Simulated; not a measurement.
# PtTe (zincblende): the equilibrium volume

At what volume is PtTe (zincblende) free of pressure? The start comes from a prototype table, not from a measured structure.

Method: DFT r²SCAN, scalar-relativistic, plane waves, PAW (the target; the first runs use scalar-relativistic PBE).

**1. The starting structure**

The structure is cubic, space group F-43m (No. 216). Conventional cell: a = 6.447 Å, b = 6.447 Å, c = 6.447 Å, α = 90.00°, β = 90.00°, γ = 90.00°. Around Pt (site symmetry -43m) lie 4 Te at 2.79 Å. Te (site symmetry -43m) has 4 Pt at 2.79 Å in its first shell of neighbours.

As a file:

```xyz
2
Lattice="0.0000 3.2237 3.2237 3.2237 0.0000 3.2237 3.2237 3.2237 0.0000" Properties=species:S:1:pos:R:3 pbc="T T T"
Pt    0.0000    0.0000    0.0000
Te    1.6118    1.6118    1.6118
```

Starting moments: Pt 2.00 μB.

**2. At the starting volume (PBE, 6×6×6 mesh)**

The input, input.yaml:

```yaml
crystal:
  lattice:
    - [0.0, 3.223692963, 3.223692963]
    - [3.223692963, 0.0, 3.223692963]
    - [3.223692963, 3.223692963, 0.0]
  atoms:
    - { symbol: Pt, position: [0.0, 0.0, 0.0], spin: 2.0 }
    - { symbol: Te, position: [0.25, 0.25, 0.25] }
basis:
  ecutwfc: 420
  ecutrho_ratio: 4
kpoints:
  mp_grid: { grid: [6, 6, 6] }
hamiltonian:
  xc: pbe
scf:
  occupations: { method: gaussian, width: 0.05 }
output:
  forces: true
  stress: true
  eigenvalues: true
  populations: true
magnetization:
  spin_polarized: true
```

Command:

```
$ dft run input.yaml --threads 2 --pin off --max-ram 2662MiB --backend cpu --events-out ev --progress --plain --runs-dir out
```

Log, cut to the lines that bear on the results:

```text
Warning: RAYON_NUM_THREADS=2 ignored (pool sized by the plan → 2); use --threads N
[...]
Pseudopotentials: kind: paw
Pseudopotential: Pt, paw, valence charge 18, recommended cutoff 420 eV (normal), Pt.paw
Pseudopotential: Te, paw, valence charge 16, recommended cutoff 420 eV (normal), Te.paw
Functional definition: PBE
[...]
Crystal: 2 atoms, lattice volume = 67.003 Å³
Basis set: ecut = 420 eV, 1363 PW (Γ), exchange–correlation on 64×64×64 points (8 copies of the dense FFT grid, shifted against one another)
Bands: 22, of which v1, the nominal top of the filled ones, is band 17 counted from 1 (16 counted from 0)
Symmetry: 24 space group operations
Space group: F-43m (ITA 216), of the structure as read, at distance tolerance 4.1e-5 Å
Magnetic group: BNS 216.74 (UNI 1576), of the structure as read, at distance tolerance 4.1e-5 Å
k-points: 16 of 216 (time reversal used)
[...]
Starting moments: Σ|m| = 2 μB on 1 of 2 sites
[...]
SCF iter   1: F=—  HF=-19502.548491 eV  |F-HF|=—  |Δ(HF+E_count)|=         —  Δρ=3.16e-2 (↑3.16e-2 ↓2.27e-2)  dr2=4.44e-1  dr2_m=3.48e-1  M=0.495 μB ∫|m|=0.495 μB  β_m=0.30  ethr=1.28e-3  ⟨swp⟩=1.0  Hψ=4322  notcnv=0
[...]
spin=Collinear: Kerker preconditioning applied to the charge; magnetization (m = ρ↑ − ρ↓) channel mixes plain (no charge-response kernel on spin).
[...]
SCF iter  12: F=-19502.693687 eV  HF=-19502.693687 eV  |F-HF|=2.84e-10  |Δ(HF+E_count)|=   4.57e-9  Δρ=5.16e-7 (↑4.66e-7 ↓5.16e-7)  dr2=1.22e-9  dr2_m=6.20e-13  M=-0.000 μB ∫|m|=0.000 μB  ethr=8.67e-12  ⟨swp⟩=3.4  Hψ=2053  notcnv=0
[...]
WARN: the starting moments were not kept: the SCF closed with an absolute magnetisation of 3.7e-7 μB, where they sum to 2 μB in size (1 site). That is at most 0.1 of that sum. Measured as dr2_m measures the in/out step, that magnetisation stands 3.7e-14 eV from none, at or under the [...]
SCF converged after 12 iterations
Magnetization: -0.0000 μB (17.0000 up, 17.0000 down)
Absolute magnetization: 0.0000 μB (∫|ρ↑−ρ↓|, with the PAW one-centre terms)
Spin contamination: 0.0000 ħ² per cell (⟨S²⟩ above its minimum at these occupations)
Per-site moments (μB) at R_I (Å): [(-2.455712199593119e-7, 1.1516174999831406), (3.545978947014941e-8, 1.1516174999831406)]
Free energy (F): -19502.693687 eV
[...]
E sigma→0 (E₀):  -19502.692837 eV
Entropy (-TS):   -0.001700 eV (-0.850 meV/atom)
Fermi energy:    8.038213 eV
[...]
--- Forces (eV/Å), atoms counted from 1 ---
  atom   1  Pt    -0.00000000    -0.00000000    -0.00000000
  atom   2  Te    -0.00000000     0.00000000    -0.00000000
[...]
--- Stress (GPa, compression-positive) ---
      -10.180796       0.000000       0.000000
        0.000000     -10.180796      -0.000000
        0.000000      -0.000000     -10.180796
  P = ⅓ Tr σ = -10.1808 GPa (-101.808 kbar)
--- Band table (eV; the first three rows and the last of 32) ---
  k-point 0 ↑: bands = ["-89.5402", "-43.7834", "-43.7834", "-43.7834", "-29.1910", "-29.1910", "-29.1910", "-29.1866", "-29.1866", "-3.6876", "4.2112", "4.2112", "4.2112", "5.9469", "5.9469", "8.9926", "9.8508", "9.8508", "9.8508", "13.5820", "13.5820", "13.5820"]
[...]
--- Löwdin populations: 2 sites ---
  site symbol       q [e]    m [muB]
     0     Pt     17.8735    -0.0000
     1     Te     15.9458     0.0000
  spilling = 0.005316 (of n_electrons = 34.000000)
```

It took 4 s on 2 threads of Arm Neoverse V1, shared host; peak memory 0.36 GiB.

Result: volume 33.501 Å³/atom, pressure -10.18 GPa, a metal on this mesh, no moment left.

**3. Stepping to 31.227 Å³/atom (PBE, 6×6×6 mesh)**

The input, input.yaml:

```yaml
crystal:
  lattice:
    - [0.0, 3.1490449494, 3.1490449494]
    - [3.1490449494, 0.0, 3.1490449494]
    - [3.1490449494, 3.1490449494, 0.0]
  atoms:
    - { symbol: Pt, position: [0.0, 0.0, 0.0], spin: 0.05 }
    - { symbol: Te, position: [0.25, 0.25, 0.25] }
basis:
  ecutwfc: 420
  ecutrho_ratio: 4
kpoints:
  mp_grid: { grid: [6, 6, 6] }
hamiltonian:
  xc: pbe
scf:
  occupations: { method: gaussian, width: 0.05 }
output:
  forces: true
  stress: true
  eigenvalues: true
  populations: true
magnetization:
  spin_polarized: true
```

Command:

```
$ dft run input.yaml --threads 2 --pin off --max-ram 2662MiB --backend cpu --events-out ev --progress --plain --runs-dir out
```

Log, cut to the lines that bear on the results:

```text
Warning: RAYON_NUM_THREADS=2 ignored (pool sized by the plan → 2); use --threads N
[...]
Pseudopotentials: kind: paw
Pseudopotential: Pt, paw, valence charge 18, recommended cutoff 420 eV (normal), Pt.paw
Pseudopotential: Te, paw, valence charge 16, recommended cutoff 420 eV (normal), Te.paw
Functional definition: PBE
[...]
Crystal: 2 atoms, lattice volume = 62.455 Å³
Basis set: ecut = 420 eV, 1243 PW (Γ), exchange–correlation on 60×60×60 points (8 copies of the dense FFT grid, shifted against one another)
Bands: 22, of which v1, the nominal top of the filled ones, is band 17 counted from 1 (16 counted from 0)
Symmetry: 24 space group operations
Space group: F-43m (ITA 216), of the structure as read, at distance tolerance 4.0e-5 Å
Magnetic group: BNS 216.74 (UNI 1576), of the structure as read, at distance tolerance 4.0e-5 Å
k-points: 16 of 216 (time reversal used)
[...]
Starting moments: Σ|m| = 0.05 μB on 1 of 2 sites
[...]
WARN: the starting moments were not kept: the SCF closed with an absolute magnetisation of 9.9e-7 μB, where they sum to 0.05 μB in size (1 site). That is at most 0.1 of that sum. Measured as dr2_m measures the in/out step, that magnetisation stands 8.1e-14 eV from none, at or under the [...]
SCF converged after 9 iterations
Magnetization: -0.0000 μB (17.0000 up, 17.0000 down)
Absolute magnetization: 0.0000 μB (∫|ρ↑−ρ↓|, with the PAW one-centre terms)
Spin contamination: 0.0000 ħ² per cell (⟨S²⟩ above its minimum at these occupations)
Per-site moments (μB) at R_I (Å): [(2.432182268324612e-7, 1.1249505810837865), (-3.2630134197021806e-7, 1.1249505810837865)]
Free energy (F): -19502.954445 eV
[...]
E sigma→0 (E₀):  -19502.953814 eV
Entropy (-TS):   -0.001261 eV (-0.631 meV/atom)
Fermi energy:    9.066284 eV
[...]
--- Forces (eV/Å), atoms counted from 1 ---
  atom   1  Pt    -0.00000000     0.00000000     0.00000000
  atom   2  Te    -0.00000000     0.00000000    -0.00000000
[...]
--- Stress (GPa, compression-positive) ---
       -7.961060       0.000000       0.000000
        0.000000      -7.961060      -0.000000
        0.000000      -0.000000      -7.961060
  P = ⅓ Tr σ = -7.9611 GPa (-79.611 kbar)
--- Band table (eV; the first three rows and the last of 32) ---
[... band rows left out ...]
[...]
--- Löwdin populations: 2 sites ---
  site symbol       q [e]    m [muB]
     0     Pt     17.8735     0.0000
     1     Te     15.9271    -0.0000
  spilling = 0.005866 (of n_electrons = 34.000000)
```

Wall time 3.4 s (2 threads of Arm Neoverse V1, shared host); peak memory 0.35 GiB.

This gives: volume 31.227 Å³/atom, pressure -7.96 GPa, metallic, no moment left.

**4. Stepping to 28.105 Å³/atom (PBE, 6×6×6 mesh)**

input.yaml: that of step 3 with these lines changed.

```diff
@@ -2,5 +2,5 @@
   lattice:
-    - [0.0, 3.1490449494, 3.1490449494]
-    - [3.1490449494, 0.0, 3.1490449494]
-    - [3.1490449494, 3.1490449494, 0.0]
+    - [0.0, 3.0403694703, 3.0403694703]
+    - [3.0403694703, 0.0, 3.0403694703]
+    - [3.0403694703, 3.0403694703, 0.0]
   atoms:
```

Command:

```
$ dft run input.yaml --threads 2 --pin off --max-ram 2662MiB --backend cpu --events-out ev --progress --plain --runs-dir out
```

Log, cut to the lines that bear on the results:

```text
Warning: RAYON_NUM_THREADS=2 ignored (pool sized by the plan → 2); use --threads N
[...]
Pseudopotentials: kind: paw
Pseudopotential: Pt, paw, valence charge 18, recommended cutoff 420 eV (normal), Pt.paw
Pseudopotential: Te, paw, valence charge 16, recommended cutoff 420 eV (normal), Te.paw
Functional definition: PBE
[...]
Crystal: 2 atoms, lattice volume = 56.209 Å³
Basis set: ecut = 420 eV, 1067 PW (Γ), exchange–correlation on 60×60×60 points (8 copies of the dense FFT grid, shifted against one another)
Bands: 22, of which v1, the nominal top of the filled ones, is band 17 counted from 1 (16 counted from 0)
Symmetry: 24 space group operations
Space group: F-43m (ITA 216), of the structure as read, at distance tolerance 3.8e-5 Å
Magnetic group: BNS 216.74 (UNI 1576), of the structure as read, at distance tolerance 3.8e-5 Å
k-points: 16 of 216 (time reversal used)
[...]
Starting moments: Σ|m| = 0.05 μB on 1 of 2 sites
[...]
WARN: the starting moments were not kept: the SCF closed with an absolute magnetisation of 5.2e-7 μB, where they sum to 0.05 μB in size (1 site). That is at most 0.1 of that sum. Measured as dr2_m measures the in/out step, that magnetisation stands 2.1e-14 eV from none, at or under the [...]
SCF converged after 9 iterations
Magnetization: -0.0000 μB (17.0000 up, 17.0000 down)
Absolute magnetization: 0.0000 μB (∫|ρ↑−ρ↓|, with the PAW one-centre terms)
Spin contamination: 0.0000 ħ² per cell (⟨S²⟩ above its minimum at these occupations)
Per-site moments (μB) at R_I (Å): [(9.838825722274856e-8, 1.0861278442453055), (-1.4851930162496663e-7, 1.0861278442453055)]
Free energy (F): -19503.162027 eV
[...]
E sigma→0 (E₀):  -19503.161361 eV
Entropy (-TS):   -0.001332 eV (-0.666 meV/atom)
Fermi energy:    10.737540 eV
[...]
--- Forces (eV/Å), atoms counted from 1 ---
  atom   1  Pt    -0.00000000     0.00000000    -0.00000000
  atom   2  Te    -0.00000000     0.00000000    -0.00000000
[...]
--- Stress (GPa, compression-positive) ---
       -1.966151       0.000000       0.000000
       -0.000000      -1.966151      -0.000000
        0.000000      -0.000000      -1.966151
  P = ⅓ Tr σ = -1.9662 GPa (-19.662 kbar)
--- Band table (eV; the first three rows and the last of 32) ---
[... band rows left out ...]
[...]
--- Löwdin populations: 2 sites ---
  site symbol       q [e]    m [muB]
     0     Pt     17.8757     0.0000
     1     Te     15.8960    -0.0000
  spilling = 0.006714 (of n_electrons = 34.000000)
```

It took 2.9 s on 2 threads of Arm Neoverse V1, shared host; peak memory 0.34 GiB.

This gives: volume 28.105 Å³/atom, pressure -1.97 GPa, no gap, no moment left.

**5. Stepping to 27.385 Å³/atom (PBE, 6×6×6 mesh)**

input.yaml: that of step 4 with these lines changed.

```diff
@@ -2,5 +2,5 @@
   lattice:
-    - [0.0, 3.0403694703, 3.0403694703]
-    - [3.0403694703, 0.0, 3.0403694703]
-    - [3.0403694703, 3.0403694703, 0.0]
+    - [0.0, 3.0141906836, 3.0141906836]
+    - [3.0141906836, 0.0, 3.0141906836]
+    - [3.0141906836, 3.0141906836, 0.0]
   atoms:
```

Command:

```
$ dft run input.yaml --threads 2 --pin off --max-ram 2662MiB --backend cpu --events-out ev --progress --plain --runs-dir out
```

Log, cut to the lines that bear on the results:

```text
Warning: RAYON_NUM_THREADS=2 ignored (pool sized by the plan → 2); use --threads N
[...]
Pseudopotentials: kind: paw
Pseudopotential: Pt, paw, valence charge 18, recommended cutoff 420 eV (normal), Pt.paw
Pseudopotential: Te, paw, valence charge 16, recommended cutoff 420 eV (normal), Te.paw
Functional definition: PBE
[...]
Crystal: 2 atoms, lattice volume = 54.770 Å³
Basis set: ecut = 420 eV, 1067 PW (Γ), exchange–correlation on 60×60×60 points (8 copies of the dense FFT grid, shifted against one another)
Bands: 22, of which v1, the nominal top of the filled ones, is band 17 counted from 1 (16 counted from 0)
Symmetry: 24 space group operations
Space group: F-43m (ITA 216), of the structure as read, at distance tolerance 3.8e-5 Å
Magnetic group: BNS 216.74 (UNI 1576), of the structure as read, at distance tolerance 3.8e-5 Å
k-points: 16 of 216 (time reversal used)
[...]
Starting moments: Σ|m| = 0.05 μB on 1 of 2 sites
[...]
WARN: the starting moments were not kept: the SCF closed with an absolute magnetisation of 3.7e-7 μB, where they sum to 0.05 μB in size (1 site). That is at most 0.1 of that sum. Measured as dr2_m measures the in/out step, that magnetisation stands 1.0e-14 eV from none, at or under the [...]
SCF converged after 9 iterations
Magnetization: -0.0000 μB (17.0000 up, 17.0000 down)
Absolute magnetization: 0.0000 μB (∫|ρ↑−ρ↓|, with the PAW one-centre terms)
Spin contamination: 0.0000 ħ² per cell (⟨S²⟩ above its minimum at these occupations)
Per-site moments (μB) at R_I (Å): [(6.977015046632471e-8, 1.0767758528372928), (-9.597560940040823e-8, 1.0767758528372928)]
Free energy (F): -19503.170458 eV
[...]
E sigma→0 (E₀):  -19503.169765 eV
Entropy (-TS):   -0.001386 eV (-0.693 meV/atom)
Fermi energy:    11.176539 eV
[...]
--- Forces (eV/Å), atoms counted from 1 ---
  atom   1  Pt    -0.00000000     0.00000000    -0.00000000
  atom   2  Te    -0.00000000     0.00000000    -0.00000000
[...]
--- Stress (GPa, compression-positive) ---
        0.142782       0.000000       0.000000
       -0.000000       0.142782      -0.000000
        0.000000      -0.000000       0.142782
  P = ⅓ Tr σ = 0.1428 GPa (1.428 kbar)
--- Band table (eV; the first three rows and the last of 32) ---
[... band rows left out ...]
[...]
--- Löwdin populations: 2 sites ---
  site symbol       q [e]    m [muB]
     0     Pt     17.8765     0.0000
     1     Te     15.8880    -0.0000
  spilling = 0.006925 (of n_electrons = 34.000000)
```

It took 2.8 s on 2 threads of Arm Neoverse V1, shared host; peak memory 0.34 GiB.

Read off: volume 27.385 Å³/atom, pressure 0.14 GPa, metallic, no moment left.

[end of part 1 of 2]
